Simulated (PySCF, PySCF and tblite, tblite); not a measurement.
# C₆H₈BrF: conformers and averaged spectra, part 2 of 2

PySCF and tblite. Atoms count from 0.

## 5. Shieldings, conformer 2: CAM-B3LYP/pcSseg-1 in cyclohexane

The job: settings as JSON, then the geometry in Å.

```
{"job": {"xc": "CAM-B3LYP", "basis": "pcSseg-1", "solvent": "cyclohexane", "kind": "nmr", "pop": false}, "charge": 0, "multiplicity": 1}
C     -0.665047    -1.138865    -1.117435
C     -0.925538    -0.200834    -0.213863
C     -2.053959     0.776666    -0.338457
C     -0.126575    -0.069300     1.012840
F     -0.875787     0.053709     2.135982
C      1.196606    -0.042925     1.153834
C      2.169020    -0.069325     0.041649
Br     3.194761     1.624320     0.007712
H     -1.253688    -1.226058    -2.014549
H      0.116550    -1.866925    -0.982864
H     -2.629933     0.588933    -1.239866
H     -2.709153     0.699506     0.528316
H     -1.664908     1.794389    -0.368614
H      1.604798     0.077271     2.148230
H      1.694449    -0.144622    -0.933646
H      2.920805    -0.846996     0.169322
```

The program printed:

```text
coarse grid: 63488 points
cycle   1  E = -2907.0069269082  dE = -6.474e-02  |g| = 8.674e-01  |ddm| = 3.671e+00
cycle   2  E = -2907.0086321665  dE = -1.705e-03  |g| = 6.959e-01  |ddm| = 8.717e-01
cycle   3  E = -2907.0726987965  dE = -6.407e-02  |g| = 1.927e-01  |ddm| = 5.402e-01
cycle   4  E = -2907.0783786971  dE = -5.680e-03  |g| = 3.778e-02  |ddm| = 1.348e-01
cycle   5  E = -2907.0785886966  dE = -2.100e-04  |g| = 7.976e-03  |ddm| = 3.442e-02
cycle   6  E = -2907.0786053925  dE = -1.670e-05  |g| = 2.793e-03  |ddm| = 1.010e-02
cycle   7  E = -2907.0786074145  dE = -2.022e-06  |g| = 9.850e-04  |ddm| = 3.944e-03
final grid: 134904 points
cycle   8  E = -2907.0785507453  dE = -6.598e-08  |g| = 1.196e-03  |ddm| = 2.526e-03
cycle   9  E = -2907.0785505690  dE =  1.763e-07  |g| = 1.513e-03  |ddm| = 2.036e-03
cycle  10  E = -2907.0785510413  dE = -4.724e-07  |g| = 1.061e-04  |ddm| = 1.100e-03
cycle  11  E = -2907.0785510437  dE = -2.350e-09  |g| = 1.930e-05  |ddm| = 1.047e-04
cycle  12  E = -2907.0785510442  dE = -4.652e-10  |g| = 1.293e-05  |ddm| = 9.790e-05
converged SCF energy = -2907.0785510442

GIAO shielding tensors (ppm)
atom      isotropic    diamagn.    paramagn.     s11        s22        s33       span
  0 C       54.468     253.875    -199.407    -53.194     68.383    148.216    201.410
  1 C       36.209     262.691    -226.482    -84.501     42.458    150.669    235.170
  2 C      163.112     243.762     -80.650    149.716    153.594    186.024     36.308
  3 C        6.821     251.078    -244.257    -96.161     50.584     66.040    162.201
  4 F      285.339     477.685    -192.346    206.796    299.437    349.783    142.987
  5 C       66.785     259.172    -192.387    -26.568     80.093    146.830    173.398
  6 C      142.905     245.678    -102.773    108.962    145.685    174.067     65.106
  7 Br    2172.284    3122.444    -950.160   1540.556   1934.594   3041.703   1501.146
  8 H       26.017      30.815      -4.798     23.361     25.234     29.455      6.094
  9 H       26.507      32.418      -5.911     22.545     25.569     31.407      8.861
 10 H       29.810      28.816       0.994     25.905     28.370     35.154      9.249
 11 H       29.290      27.754       1.536     24.532     28.799     34.539     10.007
 12 H       29.746      28.704       1.041     25.730     28.729     34.779      9.050
 13 H       26.013      30.991      -4.978     23.067     25.039     29.934      6.867
 14 H       27.212      30.744      -3.531     20.768     25.064     35.804     15.036
 15 H       27.507      28.117      -0.610     20.578     26.809     35.135     14.556
```

Run time: 70 s. Hardware: 1 thread of Arm Neoverse N1, shared host; peak memory 1.2 GiB.

This run: HOMO -8.38 eV, LUMO 0.06 eV; dipole 2.60 D.

## 6. Shieldings, conformer 3: CAM-B3LYP/pcSseg-1 in cyclohexane

The job: settings as JSON, then the geometry in Å.

```
{"job": {"xc": "CAM-B3LYP", "basis": "pcSseg-1", "solvent": "cyclohexane", "kind": "nmr", "pop": false}, "charge": 0, "multiplicity": 1}
C     -2.106323     1.151748    -0.350655
C     -1.011876     0.398443    -0.233016
C     -1.105362    -1.093045    -0.103481
C      0.303175     1.034952    -0.273572
F      0.259568     2.296295    -0.776251
C      1.523492     0.629348     0.096047
C      1.920966    -0.642304     0.727659
Br     2.551343    -1.957731    -0.631839
H     -3.088290     0.711761    -0.347827
H     -2.058402     2.222484    -0.445794
H     -0.350883    -1.589495    -0.707721
H     -0.988927    -1.402342     0.935036
H     -2.085236    -1.425914    -0.436154
H      2.331868     1.321226    -0.103089
H      1.118124    -1.144312     1.257150
H      2.779167    -0.502171     1.382098
```

The program printed:

```text
coarse grid: 63488 points
cycle   1  E = -2907.0036582043  dE = -6.669e-02  |g| = 8.743e-01  |ddm| = 3.727e+00
cycle   2  E = -2907.0013033116  dE =  2.355e-03  |g| = 7.208e-01  |ddm| = 9.371e-01
cycle   3  E = -2907.0716350146  dE = -7.033e-02  |g| = 1.987e-01  |ddm| = 5.777e-01
cycle   4  E = -2907.0777288193  dE = -6.094e-03  |g| = 3.973e-02  |ddm| = 1.434e-01
cycle   5  E = -2907.0779668896  dE = -2.381e-04  |g| = 9.005e-03  |ddm| = 3.713e-02
cycle   6  E = -2907.0779875636  dE = -2.067e-05  |g| = 3.167e-03  |ddm| = 1.076e-02
cycle   7  E = -2907.0779903069  dE = -2.743e-06  |g| = 1.066e-03  |ddm| = 4.435e-03
final grid: 134904 points
cycle   8  E = -2907.0779551154  dE = -8.661e-08  |g| = 1.148e-03  |ddm| = 2.717e-03
cycle   9  E = -2907.0779549495  dE =  1.659e-07  |g| = 1.450e-03  |ddm| = 1.989e-03
cycle  10  E = -2907.0779554539  dE = -5.044e-07  |g| = 1.059e-04  |ddm| = 1.090e-03
cycle  11  E = -2907.0779554562  dE = -2.256e-09  |g| = 3.523e-05  |ddm| = 1.214e-04
cycle  12  E = -2907.0779554569  dE = -7.053e-10  |g| = 1.658e-05  |ddm| = 1.208e-04
converged SCF energy = -2907.0779554569

GIAO shielding tensors (ppm)
atom      isotropic    diamagn.    paramagn.     s11        s22        s33       span
  0 C       53.922     249.171    -195.248    -59.525     63.992    157.300    216.825
  1 C       38.296     260.843    -222.547    -84.781     50.581    149.089    233.871
  2 C      163.805     247.057     -83.252    148.834    158.964    183.617     34.784
  3 C        9.215     249.073    -239.858    -93.488     51.062     70.073    163.561
  4 F      280.846     478.527    -197.681    211.163    308.427    322.949    111.785
  5 C       67.998     257.779    -189.781    -23.386     79.448    147.932    171.319
  6 C      143.815     246.731    -102.915    109.355    144.701    177.390     68.036
  7 Br    2115.235    3122.967   -1007.733   1431.278   1881.245   3033.181   1601.904
  8 H       26.023      29.879      -3.856     22.858     24.916     30.296      7.437
  9 H       25.780      30.647      -4.867     22.740     23.751     30.850      8.109
 10 H       29.124      30.094      -0.970     23.374     28.045     35.954     12.580
 11 H       29.395      30.109      -0.714     25.749     28.741     33.694      7.945
 12 H       29.596      29.430       0.167     25.049     28.587     35.153     10.104
 13 H       25.820      30.281      -4.461     22.010     25.606     29.844      7.834
 14 H       27.288      30.699      -3.411     23.332     25.266     33.266      9.934
 15 H       27.520      27.781      -0.261     20.841     26.395     35.325     14.485
```

It took 71 s on 1 thread of Arm Neoverse N1, shared host; peak memory 1.1 GiB.

This run: HOMO -8.10 eV, LUMO -0.41 eV; dipole 2.35 D.

## 7. The ensemble: properties at CAM-B3LYP/pcSseg-1 in cyclohexane

The job: settings as JSON, then the geometry in Å.

```
{"job": {"study": "conf", "smiles": "C=C(C)/C(F)=C\\CBr", "search": {"seed": 1773, "n_embed": 90, "ff_keep": 18, "window": 3.0, "nmax": 10, "temps": [250, 273.15, 298.15, 323.15, 373.15], "t_ref": 298.15, "order": 0.002}, "level": {"nmr": {"xc": "CAM-B3LYP", "basis": "pcSseg-1", "solvent": "cyclohexane"}}, "kind": "conf"}, "charge": 0, "multiplicity": 1}
C     -0.793486     1.413093     0.047766
C     -0.919551     0.095448     0.167276
C     -1.966148    -0.552811     1.023271
C     -0.055760    -0.835964    -0.566963
F     -0.716548    -1.911537    -1.060448
C      1.263536    -0.801568    -0.757877
C      2.173519     0.232773    -0.229236
Br     2.640681     1.565558    -1.625278
H     -1.438507     2.081689     0.591821
H     -0.084886     1.873634    -0.617068
H     -2.577651     0.197538     1.515593
H     -2.605835    -1.188408     0.412318
H     -1.498147    -1.183898     1.778681
H      1.712124    -1.591947    -1.343709
H      3.129833    -0.191830     0.071034
H      1.729228     0.807173     0.581407
```

The program printed:

```text
conformer  sym    E(xTB)   E(DFT)   G(298.15 K)  weight  dipole/D
    1     C1      0.000    0.000    0.000   0.7779    2.447
    2     C1      0.651    1.281    0.873   0.1783    2.603
    3     C1      1.026    1.354    1.704   0.0438    2.351

mean shielding (ppm) by class
class atoms           250 K   273.15 K   298.15 K   323.15 K   373.15 K
  0 C  0             54.294     54.296     54.298     54.299     54.302
  1 C  1             37.707     37.668     37.629     37.592     37.527
  2 C  2            162.633    162.657    162.681    162.704    162.746
  3 C  3              6.213      6.255      6.299      6.341      6.418
  4 F  4            283.809    283.829    283.849    283.867    283.896
  5 C  5             67.568     67.548     67.529      67.51     67.479
  6 C  6            141.328    141.394    141.463    141.528    141.644
  7 Br 7           2150.882   2151.215   2151.545   2151.841   2152.342
  8 H  8             25.927      25.93     25.934     25.937     25.943
  9 H  9             25.868     25.885     25.904     25.921     25.951
 10 H  10,11,12       29.66     29.657     29.653     29.649     29.642
 11 H  13            25.872     25.875     25.879     25.883     25.889
 12 H  14,15         27.463     27.459     27.456     27.452     27.446
```

The search (ETKDG and KDG, MMFF94s, GFN2-xTB) embedded 90 structures, kept 3 distinct ones after the force field and 3 after xTB; 3 were carried on (window 3.0 kcal/mol at the search's own energies). Energies: CAM-B3LYP/pcSseg-1 in cyclohexane with D3(BJ).

Conformer by conformer (298 K):

```
no.  group  mirror pair  ΔE xTB  ΔE DFT    ΔG  weight (%)  μ (D)  C2–C1–C3–F4 (°)  C3–C5–C6–Br7 (°)     A, B, C (GHz)
  1     C1          yes    0.00    0.00  0.00        77.8   2.45               39              -101  2.87, 0.62, 0.55
  2     C1          yes    0.65    1.28  0.87        17.8   2.60               46               116  2.51, 0.59, 0.55
  3     C1          yes    1.03    1.35  1.70         4.4   2.35              162                96  2.71, 0.64, 0.56
```

Energies in kcal/mol. ΔG holds xTB vibrations and rotation, symmetry numbers and mirror pairs.

Weights (%) by temperature:

```
no.  250 K  273 K  298 K  323 K  373 K
  1   84.2   81.0   77.8   74.7   69.3
  2   12.9   15.3   17.8   20.1   24.2
  3    2.9    3.6    4.4    5.1    6.5
```

How the weights hang on the way they are made:

```
                                  scheme    1   2    3  mean μ (D)
                         DFT free energy   78  18    4        2.47
            DFT energy, symmetry counted   82   9    8        2.45
                        DFT energy alone   82   9    8        2.45
            xTB energy, symmetry counted   66  22   12        2.47
                         xTB free energy   57  38    6        2.50
                   lowest conformer only  100   0    0        2.45
                           equal weights   33  33   33        2.47
conformers found from three starts alone    0   0  100        2.35
```

Shifts against references run at the same level (¹³C TMS 185.4, ¹H TMS 31.77 ppm of shielding), by class of atoms, at 298 K:

```
        atoms                                  environment      no. 1      no. 2      no. 3    average
           C3              fully substituted alkene carbon      179.4      178.6      176.2      179.1
           C1              fully substituted alkene carbon      147.5      149.2      147.1      147.8
           C0                         terminal =CH2 carbon      131.2      131.0      131.5      131.1
           C5                                    alkene CH      117.8      118.7      117.4      117.9
           C6                 allylic sp3 CH2 bonded to Br       44.4       42.5       41.6       44.0
           C2                        allylic methyl carbon       22.9       22.3       21.6       22.8
          H13                     hydrogen on an alkene CH       5.92       5.76       5.95       5.89
           H9           hydrogen on a terminal =CH2 carbon       6.00       5.26       5.99       5.86
           H8           hydrogen on a terminal =CH2 carbon       5.86       5.75       5.75       5.83
     H14, H15  hydrogen on an allylic sp3 CH2 bonded to Br       4.29       4.41       4.36       4.31
H10, H11, H12         hydrogen on an allylic methyl carbon       2.09       2.15       2.40       2.12
           F4                             vinylic fluorine  283.7 (σ)  285.3 (σ)  280.8 (σ)  283.8 (σ)
          Br7                          bromine bonded to C   2149 (σ)   2172 (σ)   2115 (σ)   2152 (σ)
```

Effective distances for nuclear Overhauser effects, ⟨r⁻⁶⟩^(−1/6) over all pairs of two classes (Å): H8···H9 1.83; H13···H14 2.66; H9···H14 2.68; H8···H10 2.78; H8···H14 3.78; H9···H10 3.93; H9···H13 3.99; H10···H14 4.12.

## 8. Results

This closing draws on all 2 parts.

```
                                               quantity                                                value
                                             conformers  3; the first in weight is no. 1 (C1), 78 % at 298 K
                                root-mean-square dipole                                               2.47 D
averaged ¹³C shifts (CAM-B3LYP/pcSseg-1 in cyclohexane)           179.1, 147.8, 131.1, 117.9, 44.0, 22.8 ppm
 averaged ¹H shifts (CAM-B3LYP/pcSseg-1 in cyclohexane)                     5.89, 5.86, 5.83, 4.31, 2.12 ppm
```

In words: At 298 K conformer 1 holds 78 % of the ensemble (84 % at 250 K, 69 % at 373 K). Among conformers over 5 %, H9 differs by 0.73 ppm, while the average moves by 0.08 ppm from 250 to 373 K. Spin-orbit coupling is left out, which matters at and beside the heavy atoms.
